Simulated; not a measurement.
# ScGa3Te: one candidate of a structure search, part 2 of 2

The task: take a trial cell of ScGa3Te to zero force and stress.

DFT PBE, scalar-relativistic, plane waves, PAW. The steps go on from the part before.

## 4. Spin check on a coarse mesh

File input.yaml:

```yaml
crystal:
  lattice:
    - [5.270381423, 0.0, 0.0]
    - [0.0, 5.270381423, 0.0]
    - [0.0, 0.0, 5.270381423]
  atoms:
    - { symbol: Sc, position: [0.5, 0.5, 0.5], spin: 1.0 }
    - { symbol: Ga, position: [0.5, 0.0, 0.0] }
    - { symbol: Ga, position: [0.0, 0.5, 0.0] }
    - { symbol: Ga, position: [0.0, 0.0, 0.5] }
    - { symbol: Te, position: [0.0, 0.0, 0.0] }
basis:
  ecutwfc: 420
kpoints:
  mp_grid: { grid: [4, 4, 4] }
hamiltonian:
  xc: pbe
scf:
  occupations: { method: gaussian, width: 0.1 }
  lower_state_search: "off"
output:
  forces: true
  stress: true
  eigenvalues: true
  populations: true
magnetization:
  spin_polarized: true
```

Command:

```bash
$ dft run input.yaml --threads 1 --pin off --max-ram 2560MiB --backend cpu --events-out ev --progress --plain --runs-dir out
```

What it wrote (excerpt; [...] marks lines left out):

```text
[...]
SCF converged after 27 iterations
Magnetization: 0.0050 μB (33.0025 up, 32.9975 down)
Absolute magnetization: 0.0050 μB (∫|ρ↑−ρ↓|, with the PAW one-centre terms)
Spin contamination: 0.0000 ħ² per cell (⟨S²⟩ above its minimum at these occupations)
Per-site moments (μB) at R_I (Å): [(0.003159626387667109, 1.5372730080026988), (9.472875056061545e-5, 1.08701616849375), (9.47287505606764e-5, 1.08701616849375), (9.472875056059381e-5, 1.08701616849375), (1.3093184682627276e-5, 1.08701616849375)]
Free energy (F): -20461.727451 eV
[...]
E sigma→0 (E₀):  -20461.712795 eV
Entropy (-TS):   -0.029313 eV (-5.863 meV/atom)
Fermi energy:    7.034093 eV
[...]
--- Forces (eV/Å), atoms counted from 1 ---
  atom   1  Sc     0.00000000     0.00000000    -0.00000000
  atom   2  Ga     0.00000000    -0.00000000     0.00000000
  atom   3  Ga     0.00000000     0.00000000    -0.00000000
  atom   4  Ga     0.00000000    -0.00000000     0.00000000
  atom   5  Te    -0.00000000     0.00000000     0.00000000
[...]
--- Stress (GPa, compression-positive) ---
        0.387743       0.000000       0.000000
       -0.000000       0.387743       0.000000
        0.000000       0.000000       0.387743
  P = ⅓ Tr σ = 0.3877 GPa (3.877 kbar)
--- Band table (eV; the first three rows and the last of 20) ---
[...]
--- Löwdin populations: 5 sites ---
  site symbol       q [e]    m [muB]
     0     Sc     10.0846     0.0039
     1     Ga     13.4950     0.0004
     2     Ga     13.4950     0.0004
     3     Ga     13.4950     0.0004
     4     Te     15.2204     0.0000
  spilling = 0.003184 (of n_electrons = 66.000000)
```

Wall time 27 s (1 thread of Arm Neoverse V1, shared host); peak memory 0.46 GiB.

Site by site:

```
atom  Löwdin electrons
 Sc1             10.08
 Ga2             13.50
 Ga3             13.50
 Ga4             13.50
 Te5             15.22
```

The Löwdin counts miss 0.21 of the 66 electrons, which the atomic orbitals do not span, so they are no charges.

The same cell is solved with trial moments on Sc. The largest site moment that stays is 0.00 μB and the cell's total 0.01 μB. The workflow keeps spin only above 0.25 μB on a site, so the next run goes without spin.

## 5. Relaxation on the finer mesh

The end of the coarse run is made exact in the group found at a tolerance of 0.06 Å and reduced to its primitive cell.

File input.yaml:

```yaml
crystal:
  lattice:
    - [5.270381423, 0.0, 0.0]
    - [0.0, 5.270381423, 0.0]
    - [0.0, 0.0, 5.270381423]
  atoms:
    - { symbol: Sc, position: [0.5, 0.5, 0.5] }
    - { symbol: Ga, position: [0.5, 0.0, 0.0] }
    - { symbol: Ga, position: [0.0, 0.5, 0.0] }
    - { symbol: Ga, position: [0.0, 0.0, 0.5] }
    - { symbol: Te, position: [0.0, 0.0, 0.0] }
basis:
  ecutwfc: 420
kpoints:
  mp_grid: { grid: [8, 8, 8] }
hamiltonian:
  xc: pbe
scf:
  occupations: { method: gaussian, width: 0.1 }
output:
  forces: true
  stress: true
  eigenvalues: true
  write_density: true
  write_potential: true
  elf: true
  volumetric_format: npy
relax:
  adjacent_minimum: "off"
  f_tol: 0.01
  max_steps: 80
  cell: { stress_tol: 0.05 }
```

Command:

```bash
$ dft run input.yaml --threads 1 --pin off --max-ram 2560MiB --backend cpu --events-out ev --progress --plain --runs-dir out
```

What it wrote:

```text
Warning: RAYON_NUM_THREADS=1 ignored (pool sized by the plan → 1); use --threads N
Engine: dft, aarch64-unknown-linux-gnu
Pseudopotentials: kind: paw
Pseudopotential: Sc, paw, valence charge 11, recommended cutoff 420 eV (normal), Sc.paw
Pseudopotential: Ga, paw, valence charge 13, recommended cutoff 420 eV (normal), Ga.paw
Pseudopotential: Te, paw, valence charge 16, recommended cutoff 420 eV (normal), Te.paw
Functional definition: PBE
  parameter kappa = 0.804
  parameter beta = 0.06672455060314922
  exchange = pbe_x(kappa = kappa, mu = beta*pi^2/3)
  correlation = pbe_c(beta = beta)
Crystal: 5 atoms, lattice volume = 146.395 Å³
Basis set: ecut = 420 eV, 2897 PW (Γ), exchange–correlation on 72×72×72 points (8 copies of the dense FFT grid, shifted against one another)
Bands: 40, of which v1, the nominal top of the filled ones, is band 33 counted from 1 (32 counted from 0)
Symmetry: 48 space group operations
Space group: Pm-3m (ITA 221), of the structure as read, at distance tolerance 5.3e-5 Å
k-points: 35 of 512
Non-local potential: Sc, projectors of the file, l = 0: 3, l = 1: 2, l = 2: 3, l = 3: 1
Non-local potential: Ga, projectors of the file, l = 0: 2, l = 1: 2, l = 2: 3, l = 3: 1
Non-local potential: Te, projectors of the file, l = 0: 2, l = 1: 2, l = 2: 2, l = 3: 2
PAW form: soft (Blöchl's): semilocal exchange-correlation on the pseudo side does not see the compensation charge
PAW one-centre angular grid: Sc, 590 points (default); XC on 64 Gauss nodes
PAW one-centre angular grid: Ga, 590 points (default); XC on 64 Gauss nodes
PAW one-centre angular grid: Te, 590 points (default); XC on 64 Gauss nodes
Initial density: superposition of atomic densities (neutral atoms: chi_scale 0, normalization atom), corrected by the library's trained network
Initial wavefunctions: pseudopotential atomic-orbital guess
Functional: x = pbe(κ = 0.804, μ = 0.2195149727645171), c = pbe(β = 0.06672455060314922)
SCF iter   1: F=—  HF=-20461.348762 eV  |F-HF|=—  |Δ(HF+E_count)|=         —  Δρ=4.99e-3  dr2=1.16e-1  ethr=1.77e-3  ⟨swp⟩=6.5  Hψ=5919  notcnv=0
preconditioner: auto → Kerker (q_TF=auto, 2.389 Å⁻¹)  [metal: Δε(μ)=0.012 eV  Ē_g=12.010 eV  σ=0.100 eV  W_gap=0.07  n_scr=32 (ndim 8)  ℏωp=21.3 eV  f_vac=0.000  D(μ)=7.36/eV (n_scr^D=80)]
SCF iter   2: F=—  HF=-20461.341642 eV  |F-HF|=—  |Δ(HF+E_count)|=   7.12e-3  Δρ=2.70e-3  dr2=3.51e-2  ethr=1.76e-4  ⟨swp⟩=1.1  Hψ=1688  notcnv=0  defer=2
SCF iter   3: F=—  HF=-20461.339224 eV  |F-HF|=—  |Δ(HF+E_count)|=   2.42e-3  Δρ=6.96e-4  dr2=1.05e-3  ethr=5.32e-5  ⟨swp⟩=1.8  Hψ=1454  notcnv=0  defer=2
SCF iter   4: F=—  HF=-20461.339136 eV  |F-HF|=—  |Δ(HF+E_count)|=   8.80e-5  Δρ=2.79e-4  dr2=1.51e-4  ethr=1.58e-6  ⟨swp⟩=2.0  Hψ=2428  notcnv=0  defer=2
SCF iter   5: F=—  HF=-20461.339149 eV  |F-HF|=—  |Δ(HF+E_count)|=   1.22e-5  Δρ=8.54e-5  dr2=1.83e-5  ethr=2.29e-7  ⟨swp⟩=2.9  Hψ=2480  notcnv=0  defer=2
SCF iter   6: F=—  HF=-20461.339036 eV  |F-HF|=—  |Δ(HF+E_count)|=   1.12e-4  Δρ=4.99e-5  dr2=4.50e-6  ethr=2.78e-8  ⟨swp⟩=2.1  Hψ=2217  notcnv=0  defer=2
SCF iter   7: F=—  HF=-20461.339034 eV  |F-HF|=—  |Δ(HF+E_count)|=   2.31e-6  Δρ=1.37e-5  dr2=2.79e-7  ethr=6.82e-9  ⟨swp⟩=2.0  Hψ=2173  notcnv=0  defer=2
SCF iter   8: F=-20461.339034 eV  HF=-20461.339034 eV  |F-HF|=1.30e-8  |Δ(HF+E_count)|=   9.61e-8  Δρ=2.78e-6  dr2=3.29e-8  ethr=1.52e-10  ⟨swp⟩=13.0  Hψ=9452  notcnv=0
SCF 1 converged in 8 iterations: F = -20461.339034 eV  dr2 = 3.29e-8
relax step   1: F+E_penalty+E_count = -20461.33903393 eV  Δ(F+E_penalty+E_count) = +0.000e0 eV  max|allowed force component| = 2.545e-29 eV/Å  Δτ_max = 0.0000 Å  P = +1.218 GPa  Ω = 146.395 Å³  (8 SCF iters, dr2 threshold 1.00e-7 eV, accepted)
Crystal: 5 atoms, lattice volume = 150.710 Å³
Basis set: ecut = 420 eV, 2945 PW (Γ), exchange–correlation on 72×72×72 points (8 copies of the dense FFT grid, shifted against one another)
Initial density: handed on by an earlier stage of this run
Initial wavefunctions: those handed on with the density
iter 1 solved again at ethr=1.03e-4 eV; its pass at ethr=3.10e-3 eV (dr2=6.81e-2 eV) is discarded
SCF iter   1: F=—  HF=-20461.365982 eV  |F-HF|=—  |Δ(HF+E_count)|=         —  Δρ=3.45e-3  dr2=6.88e-2  ethr=1.03e-4  ⟨swp⟩=1.1  Hψ=6348  notcnv=0
preconditioner: auto → Kerker (q_TF=auto, 2.378 Å⁻¹)  [metal: Δε(μ)=0.053 eV  Ē_g=11.908 eV  σ=0.100 eV  W_gap=0.28  n_scr=32 (ndim 8)  ℏωp=21.0 eV  f_vac=0.000  D(μ)=7.00/eV (n_scr^D=80)]
SCF iter   2: F=—  HF=-20461.361615 eV  |F-HF|=—  |Δ(HF+E_count)|=   4.37e-3  Δρ=1.66e-3  dr2=1.70e-2  ethr=1.03e-4  ⟨swp⟩=1.1  Hψ=1403  notcnv=0
SCF iter   3: F=—  HF=-20461.360238 eV  |F-HF|=—  |Δ(HF+E_count)|=   1.38e-3  Δρ=4.12e-4  dr2=2.59e-4  ethr=2.58e-5  ⟨swp⟩=1.3  Hψ=1413  notcnv=0
SCF iter   4: F=—  HF=-20461.359998 eV  |F-HF|=—  |Δ(HF+E_count)|=   2.40e-4  Δρ=1.84e-4  dr2=7.71e-5  ethr=3.92e-7  ⟨swp⟩=2.0  Hψ=2225  notcnv=0
SCF iter   5: F=—  HF=-20461.359990 eV  |F-HF|=—  |Δ(HF+E_count)|=   8.08e-6  Δρ=4.75e-5  dr2=8.58e-6  ethr=1.17e-7  ⟨swp⟩=2.9  Hψ=2600  notcnv=0
SCF iter   6: F=—  HF=-20461.359990 eV  |F-HF|=—  |Δ(HF+E_count)|=   8.74e-7  Δρ=2.03e-5  dr2=1.23e-6  ethr=1.30e-8  ⟨swp⟩=2.0  Hψ=1667  notcnv=0
SCF iter   7: F=-20461.359989 eV  HF=-20461.359990 eV  |F-HF|=1.29e-7  |Δ(HF+E_count)|=   8.12e-8  Δρ=8.53e-6  dr2=2.40e-7  ethr=7.58e-10  ⟨swp⟩=10.2  Hψ=9683  notcnv=0
SCF 2 converged in 7 iterations: F = -20461.359989 eV  dr2 = 2.40e-7
relax step   2: F+E_penalty+E_count = -20461.35998946 eV  Δ(F+E_penalty+E_count) = -2.096e-2 eV  max|allowed force component| = 4.281e-29 eV/Å  Δτ_max = 0.0000 Å  P = +0.417 GPa  Ω = 150.710 Å³  energy of the carried Pulay correction = -7.658e-4 eV  (7 SCF iters, dr2 threshold 5.00e-7 eV, accepted)
Crystal: 5 atoms, lattice volume = 153.056 Å³
iter 1 solved again at ethr=2.94e-5 eV; its pass at ethr=3.10e-3 eV (dr2=1.94e-2 eV) is discarded
SCF iter   1: F=—  HF=-20461.364436 eV  |F-HF|=—  |Δ(HF+E_count)|=         —  Δρ=1.80e-3  dr2=1.89e-2  ethr=2.94e-5  ⟨swp⟩=1.7  Hψ=6263  notcnv=0
preconditioner: auto → Kerker (q_TF=auto, 2.371 Å⁻¹)  [metal: Δε(μ)=0.043 eV  Ē_g=11.836 eV  σ=0.100 eV  W_gap=0.24  n_scr=32 (ndim 8)  ℏωp=20.8 eV  f_vac=0.000  D(μ)=7.19/eV (n_scr^D=80)]
SCF iter   2: F=—  HF=-20461.363300 eV  |F-HF|=—  |Δ(HF+E_count)|=   1.14e-3  Δρ=8.82e-4  dr2=4.87e-3  ethr=2.86e-5  ⟨swp⟩=1.0  Hψ=1400  notcnv=0
SCF iter   3: F=—  HF=-20461.362910 eV  |F-HF|=—  |Δ(HF+E_count)|=   3.90e-4  Δρ=1.60e-4  dr2=4.57e-5  ethr=7.39e-6  ⟨swp⟩=1.6  Hψ=1423  notcnv=0
SCF iter   4: F=—  HF=-20461.362840 eV  |F-HF|=—  |Δ(HF+E_count)|=   6.97e-5  Δρ=8.39e-5  dr2=1.61e-5  ethr=6.92e-8  ⟨swp⟩=2.0  Hψ=2236  notcnv=0
SCF iter   5: F=—  HF=-20461.362839 eV  |F-HF|=—  |Δ(HF+E_count)|=   1.28e-6  Δρ=2.83e-5  dr2=2.16e-6  ethr=2.44e-8  ⟨swp⟩=2.2  Hψ=2130  notcnv=0
SCF iter   6: F=-20461.362839 eV  HF=-20461.362839 eV  |F-HF|=8.55e-8  |Δ(HF+E_count)|=   1.95e-8  Δρ=9.37e-6  dr2=2.82e-7  ethr=6.58e-10  ⟨swp⟩=11.2  Hψ=10820  notcnv=0
SCF 3 converged in 6 iterations: F = -20461.362839 eV  dr2 = 2.82e-7
relax step   3: F+E_penalty+E_count = -20461.36283893 eV  Δ(F+E_penalty+E_count) = -2.849e-3 eV  max|allowed force component| = 2.640e-29 eV/Å  Δτ_max = 0.0000 Å  P = +0.034 GPa  Ω = 153.056 Å³  energy of the carried Pulay correction = -1.173e-3 eV  (6 SCF iters, dr2 threshold 4.34e-7 eV, accepted)
Initial wavefunctions: pseudopotential atomic-orbital guess (no wavefunctions were taken with the density)
iter 1 solved again at ethr=5.14e-7 eV; its pass at ethr=3.10e-3 eV (dr2=3.39e-4 eV) is discarded
SCF iter   1: F=—  HF=-20461.361262 eV  |F-HF|=—  |Δ(HF+E_count)|=         —  Δρ=3.92e-4  dr2=6.30e-6  ethr=5.14e-7  ⟨swp⟩=3.1  Hψ=9186  notcnv=0
preconditioner: auto → Kerker (q_TF=auto, 2.371 Å⁻¹)  [metal: Δε(μ)=0.024 eV  Ē_g=11.808 eV  σ=0.100 eV  W_gap=0.14  n_scr=32 (ndim 8)  ℏωp=20.8 eV  f_vac=0.000  D(μ)=7.74/eV (n_scr^D=80)]
SCF iter   2: F=—  HF=-20461.363257 eV  |F-HF|=—  |Δ(HF+E_count)|=   2.00e-3  Δρ=2.01e-4  dr2=2.27e-6  ethr=9.55e-9  ⟨swp⟩=2.0  Hψ=2255  notcnv=0
SCF iter   3: F=—  HF=-20461.363896 eV  |F-HF|=—  |Δ(HF+E_count)|=   6.39e-4  Δρ=3.83e-5  dr2=1.31e-7  ethr=3.43e-9  ⟨swp⟩=2.0  Hψ=2224  notcnv=0
SCF iter   4: F=—  HF=-20461.363920 eV  |F-HF|=—  |Δ(HF+E_count)|=   2.39e-5  Δρ=4.78e-6  dr2=2.53e-8  ethr=1.98e-10  ⟨swp⟩=2.0  Hψ=2034  notcnv=0
SCF iter   5: F=—  HF=-20461.363921 eV  |F-HF|=—  |Δ(HF+E_count)|=   1.90e-7  Δρ=1.55e-6  dr2=5.73e-9  ethr=3.83e-11  ⟨swp⟩=2.0  Hψ=2055  notcnv=0
SCF iter   6: F=—  HF=-20461.363921 eV  |F-HF|=—  |Δ(HF+E_count)|=   5.30e-9  Δρ=5.06e-7  dr2=6.96e-10  ethr=8.68e-12  ⟨swp⟩=2.6  Hψ=2261  notcnv=0
SCF iter   7: F=—  HF=-20461.363921 eV  |F-HF|=—  |Δ(HF+E_count)|=  8.11e-10  Δρ=1.56e-7  dr2=5.45e-11  ethr=1.05e-12  ⟨swp⟩=1.9  Hψ=1550  notcnv=0
SCF iter   8: F=-20461.363921 eV  HF=-20461.363921 eV  |F-HF|=0.00e0  |Δ(HF+E_count)|=  3.27e-11  Δρ=4.08e-8  dr2=6.03e-12  ethr=1.00e-12  ⟨swp⟩=6.1  Hψ=6211  notcnv=0
SCF 4 converged in 8 iterations: F = -20461.363921 eV  dr2 = 6.03e-12
relax step   4: F+E_penalty+E_count = -20461.36392054 eV  Δ(F+E_penalty+E_count) = -1.082e-3 eV  max|allowed force component| = 4.328e-29 eV/Å  Δτ_max = 0.0000 Å  P = +0.029 GPa  Ω = 153.056 Å³  stress off target by 2.88e-2 GPa  SCF on the basis re-selected at this cell (its energy is not comparable with the rows above)  (8 SCF iters)
basis re-selected at this cell: Δ(F+E_penalty+E_count) = -1.082e-3 eV, ΔP = -0.005 GPa vs the last step (what re-selecting the basis moved, of the pressure what is left beyond the Pulay correction that the steps carried, after the strain that the cell walked since its last selection, with what the two solves' SCF thresholds leave and, on support functions, any second-order correction that the steps lacked; it is no measure of the basis error at this ecutwfc). This SCF's stress stands 2.88e-2 GPa from its target on what of the cell is left free (relax.cell.stress_tol is 5.00e-2 GPa) and its largest allowed force component is 4.33e-29 eV/Å (relax.f_tol is 1.00e-2 eV/Å): within both
SCF converged after 8 iterations
Free energy (F): -20461.363921 eV
Harris-Foulkes:  -20461.363921 eV  (|F-HF|=0.00e0)
Internal energy: -20461.325207 eV  (E = F + TS)
E sigma→0 (E₀):  -20461.344564 eV
Entropy (-TS):   -0.038713 eV (-7.743 meV/atom)
Fermi energy:    6.432173 eV
--- Per-component energies (eV) ---
  E_band       = -754.164823
  E_kinetic    = 778.120299
  E_local      = -9316.710153  (includes V_loc(G=0)·N_el)
  E_nonlocal   = 1038.295395
  E_hartree    = 4427.669768
  E_xc         = -432.657143
  E_vxc        = -401.813291  (∫ρ·V_xc dr)
  E_paw        = -11571.248006  (= ΣΔE_a)
  E_vpaw       = -1707.395849  (= ΣTr[D̂ρ^β])
  E_aug_tail   = -0.000571  (compensation charges beyond the density's cutoff)
  E_ewald      = -5384.794796
  E_smearing   = -0.038713  (= −TS)
  E_closure    = -0.000000  (closes the sum)
  Σ components = -20461.363921   (vs F -20461.363921, Δ=0.00e0)
--- Forces (eV/Å), atoms counted from 1 ---
  atom   1  Sc     0.00000000     0.00000000     0.00000000
  atom   2  Ga    -0.00000000     0.00000000     0.00000000
  atom   3  Ga    -0.00000000    -0.00000000    -0.00000000
  atom   4  Ga    -0.00000000     0.00000000     0.00000000
  atom   5  Te     0.00000000     0.00000000     0.00000000
  max |Σ_I F_I| component: 4.85e-29 eV/Å
--- Stress (GPa, compression-positive) ---
        0.028828       0.000000      -0.000000
        0.000000       0.028828       0.000000
       -0.000000       0.000000       0.028828
  P = ⅓ Tr σ = 0.0288 GPa (0.288 kbar)
--- Band table (eV; the first three rows and the last of 35) ---
  k-point 0: bands = ["-44.7893", "-31.1480", "-31.1480", "-31.1271", "-31.1271", "-31.1271", "-23.3584", "-23.3584", "-23.3584", "-8.7721", "-8.3966", "-8.3966", "-8.3891", "-8.3891", "-8.3891", "-8.3464", "-8.3464", "-8.3407", "-8.3407", "-8.3407", "-8.3317", "-8.3317", "-8.3317", "-8.3182", "-6.0374", "1.6158", "1.6158", "1.6158", "1.8431", "1.9041", "1.9041", "7.0095", "7.0095", "7.0095", "7.0518", "7.0518", "7.8959", "7.8959", "7.8959", "8.6177"]
  k-point 1: bands = ["-44.7893", "-31.1480", "-31.1479", "-31.1271", "-31.1271", "-31.1271", "-23.3585", "-23.3584", "-23.3584", "-8.7573", "-8.4018", "-8.3966", "-8.3889", "-8.3873", "-8.3873", "-8.3462", "-8.3454", "-8.3408", "-8.3407", "-8.3407", "-8.3341", "-8.3341", "-8.3317", "-8.3191", "-6.0330", "0.6571", "1.6413", "1.6413", "1.9028", "1.9269", "3.0681", "6.8801", "6.9438", "6.9438", "7.0161", "7.0642", "7.2489", "7.7642", "7.7642", "8.8871"]
  k-point 2: bands = ["-44.7893", "-31.1480", "-31.1476", "-31.1271", "-31.1271", "-31.1271", "-23.3586", "-23.3584", "-23.3584", "-8.7191", "-8.4165", "-8.3965", "-8.3884", "-8.3819", "-8.3819", "-8.3459", "-8.3426", "-8.3423", "-8.3423", "-8.3413", "-8.3396", "-8.3396", "-8.3317", "-8.3215", "-6.0217", "-0.1568", "1.7053", "1.7053", "1.9844", "2.0014", "4.5507", "6.4548", "6.5237", "6.8193", "6.8193", "7.0321", "7.1867", "7.3793", "7.3793", "9.0145"]
  k-point 34: bands = ["-44.7893", "-31.1469", "-31.1469", "-31.1271", "-31.1271", "-31.1271", "-23.3587", "-23.3587", "-23.3587", "-8.4579", "-8.4579", "-8.4579", "-8.3648", "-8.3648", "-8.3648", "-8.3637", "-8.3637", "-8.3637", "-8.3558", "-8.3359", "-8.3359", "-8.3249", "-8.3249", "-8.3249", "-5.9993", "-0.4534", "-0.4534", "-0.4534", "4.6610", "4.6610", "4.6610", "6.5931", "6.9814", "6.9814", "6.9814", "7.2478", "7.2478", "8.2771", "8.2771", "8.2771"]
--- Relaxed structure (3 steps of the walk, 3 accepted, 1 SCFs on fresh bases) ---
  F+E_penalty+E_count = -20461.36392054 eV   max|allowed force component| = 4.328e-29 eV/Å   (the final SCF, on the basis selected at the relaxed cell)
  cell:  # Å, volume = 153.0565 Å³
    - [5.34913900778739, 8.345696425678021e-34, 2.5679065925163143e-34]
    - [8.345696425678021e-34, 5.34913900778739, 0.0]
    - [2.5679065925163143e-34, 0.0, 5.34913900778739]
  atoms:
    - { symbol: Sc, position: [0.49999999999999994, 0.49999999999999994, 0.49999999999999994] }
    - { symbol: Ga, position: [0.49999999999999994, -1.9032560112407786e-37, -4.948465630291816e-37] }
    - { symbol: Ga, position: [3.958772504027372e-36, 0.49999999999999994, -1.1419536068796289e-37] }
    - { symbol: Ga, position: [3.1974700993670944e-36, -6.425476672345531e-47, 0.49999999999999994] }
    - { symbol: Te, position: [1.385570376471065e-35, -1.4401930472498602e-47, -1.4464745688656006e-36] }
```

Wall time 59 s (1 thread of Arm Neoverse V1, shared host); peak memory 0.51 GiB.

Step by step:

| step | energy from step 1 (eV/cell) | largest force component (eV/Å) | pressure (GPa) | volume (Å³) |
| --- | --- | --- | --- | --- |
| 1 | 0.0000 | 0.0000 | 1.22 | 146.39 |
| 2 | -0.0210 | 0.0000 | 0.42 | 150.71 |
| 3 | -0.0238 | 0.0000 | 0.03 | 153.06 |
| 4 | -0.0249 | 0.0000 | 0.03 | 153.06 |

Step 1 is the start. Step 4 repeats the geometry before it on a plane-wave basis chosen anew for that cell, so its energy need not be comparable with the rows above.

|  | before | after | change |
| --- | --- | --- | --- |
| a (Å) | 5.270 | 5.349 | +1.5 % |
| b (Å) | 5.270 | 5.349 | +1.5 % |
| c (Å) | 5.270 | 5.349 | +1.5 % |
| volume (Å³/atom) | 29.28 | 30.61 | +4.6 % |
| shortest distance (Å) | 2.635 | 2.675 | +1.5 % |
| space group (0.01 Å) | Pm-3m | Pm-3m | same |

The run keeps the 48 symmetry operations of the start, so it could not have lowered the symmetry.

Density in a lattice plane of the grid's cell (edges 5.35 and 5.35 Å, at 1.000 of the third edge), which holds Ga and Te.

Ten even steps from ' ' (0.03 e/Å³) to '@' (46.59 e/Å³):
```
::::..                --==--                ..::
..                                              
                                                
                                                
                                                
                                                
                                                
                                                
++--                                          --
@@++..                                      ..++
++--                                          --
                                                
                                                
                                                
                                                
                                                
                                                
..                                              
::::..                --==--                ..::
----..              ..**@@**..              ..--
```
Columns run along the first of these edges and rows up along the second, over one cell in 24 and 20 even steps from the bottom left corner. Atoms in the plane (fractional): Ga at (0.50, 1.00), Ga at (0.00, 0.50), Te at (0.00, 1.00).

ELF in the same plane.

Ten even steps from '0' (0.02) to '9' (0.57):
```
002689975420002457998620
235799865542224556899753
788898665555455556689888
999986445555555554468999
999754223566766532245799
666654222345654322245666
555555432334443323455555
224556543333433334565542
002455654433333445655420
611355765443334456755311
002455654433333445655420
224556543333433334565542
555555432334443323455555
666654222345654322245666
999754223566766532245799
999986445555555554468999
788898665555455556689888
235799865542224556899753
002689975420002457998620
601589966312621366998510
```
Columns run along the first of these edges and rows up along the second, over one cell in 24 and 20 even steps from the bottom left corner. Atoms in the plane (fractional): Ga at (0.50, 1.00), Ga at (0.00, 0.50), Te at (0.00, 1.00).

Both are smooth fields of the valence electrons: close to the nuclei they are not physical.

The highest ELF values outside the cores: 0.58 on the Te–Ga line, 1.2 Å from Te; 0.45 beside Ga, off the lines to its neighbours, 1.4 Å from Ga.

## 6. Results

This closing draws on all 2 parts. Changes of volume or cell count from the first structure of part 1.

| quantity | value |
| --- | --- |
| symmetry at the end (tolerance 0.05 Å) | space group Pm-3m (No. 221) |
| conventional cell | a = 5.349 Å, b = 5.349 Å, c = 5.349 Å, α = 90.00°, β = 90.00°, γ = 90.00° |
| volume | 30.61 Å³/atom |
| energy over the elements | +0.70 eV/atom |
| gap on the mesh | none (metal) |

The space group Pm-3m (No. 221) is kept, and the volume per atom grows by 56.0 % from the first guess. With a positive formation energy it can't be a ground state. No finished test with a distortion of lower symmetry is shown, so the end may be a saddle point. Spin-orbit coupling is left out for Te. Other magnetic orders were not searched.
